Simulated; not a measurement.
# Ge2N: from a guess to a relaxed structure

The task: take a trial cell of Ge2N to zero force and stress.

Method: DFT PBE, scalar-relativistic, plane waves, PAW.

## 1. The starting structure

Symmetry: Fd-3m, No. 227, cubic system. Conventional cell: a = 6.840 Å, b = 6.840 Å, c = 6.840 Å, α = 90.00°, β = 90.00°, γ = 90.00°. Ge (site symmetry -3m) has 6 Ge at 2.42 Å and 6 N at 2.84 Å in its first shell of neighbours. Around N (site symmetry -43m) lie 12 Ge at 2.84 Å.

Coordinates:

```xyz
6
Lattice="0.0000 3.4202 3.4202 3.4202 0.0000 3.4202 3.4202 3.4202 0.0000" Properties=species:S:1:pos:R:3 pbc="T T T"
Ge    4.2753    4.2753    4.2753
Ge    4.2753    2.5652    2.5652
Ge    2.5652    2.5652    4.2753
Ge    2.5652    4.2753    2.5652
N     0.0000    0.0000    0.0000
N     1.7101    1.7101    1.7101
```

Recipe of the guess: species swapped into a database cell of GdS2 (Fd-3m, No. 227), with N on the Gd sites and Ge on the S sites. The dimensions are guesses.

## 2. A first look at the guess

File input.yaml:

```yaml
crystal:
  lattice:
    - [0.0, 3.42022669, 3.42022669]
    - [3.42022669, 0.0, 3.42022669]
    - [3.42022669, 3.42022669, 0.0]
  atoms:
    - { symbol: Ge, position: [0.625, 0.625, 0.625] }
    - { symbol: Ge, position: [0.125, 0.625, 0.625] }
    - { symbol: Ge, position: [0.625, 0.625, 0.125] }
    - { symbol: Ge, position: [0.625, 0.125, 0.625] }
    - { symbol: "N", position: [0.0, 0.0, 0.0] }
    - { symbol: "N", position: [0.25, 0.25, 0.25] }
basis:
  ecutwfc: 420
kpoints:
  mp_grid: { grid: [4, 4, 4] }
hamiltonian:
  xc: pbe
scf:
  occupations: { method: gaussian, width: 0.1 }
  lower_state_search: "off"
output:
  forces: true
  stress: true
  eigenvalues: true
```

On the command line:

```
dft run input.yaml --threads 1 --pin off --max-ram 2560MiB --backend cpu --events-out ev --progress --plain --runs-dir out
```

The program printed, cut to the lines that bear on the results:

```text
[...]
SCF converged after 7 iterations
Free energy (F): -17934.815723 eV
[...]
E sigma→0 (E₀):  -17934.800269 eV
Entropy (-TS):   -0.030909 eV (-5.151 meV/atom)
Fermi energy:    11.840702 eV
[...]
--- Forces (eV/Å), atoms counted from 1 ---
  atom   1  Ge     0.00000000    -0.00000000    -0.00000000
  atom   2  Ge     0.00000000    -0.00000000     0.00000000
  atom   3  Ge     0.00000000    -0.00000000     0.00000000
  atom   4  Ge     0.00000000    -0.00000000     0.00000000
  atom   5  N      0.00000000    -0.00000000     0.00000000
  atom   6  N      0.00000000    -0.00000000     0.00000000
[...]
--- Stress (GPa, compression-positive) ---
       27.312611      -0.000000      -0.000000
       -0.000000      27.312611       0.000000
       -0.000000      -0.000000      27.312611
  P = ⅓ Tr σ = 27.3126 GPa (273.126 kbar)
--- Band table (eV; the first three rows and the last of 8) ---
[...]
```

Run time: 4.7 s. Hardware: 1 thread of Intel Xeon at 2.50GHz (Skylake/Cascade Lake), shared host; peak memory 0.36 GiB.

From the probe: pressure 27.3 GPa, largest force 0.00 eV/Å, gap on this mesh none (metal). A cheap, loose relaxation comes first.

(Part 1 of 3 ends here.)
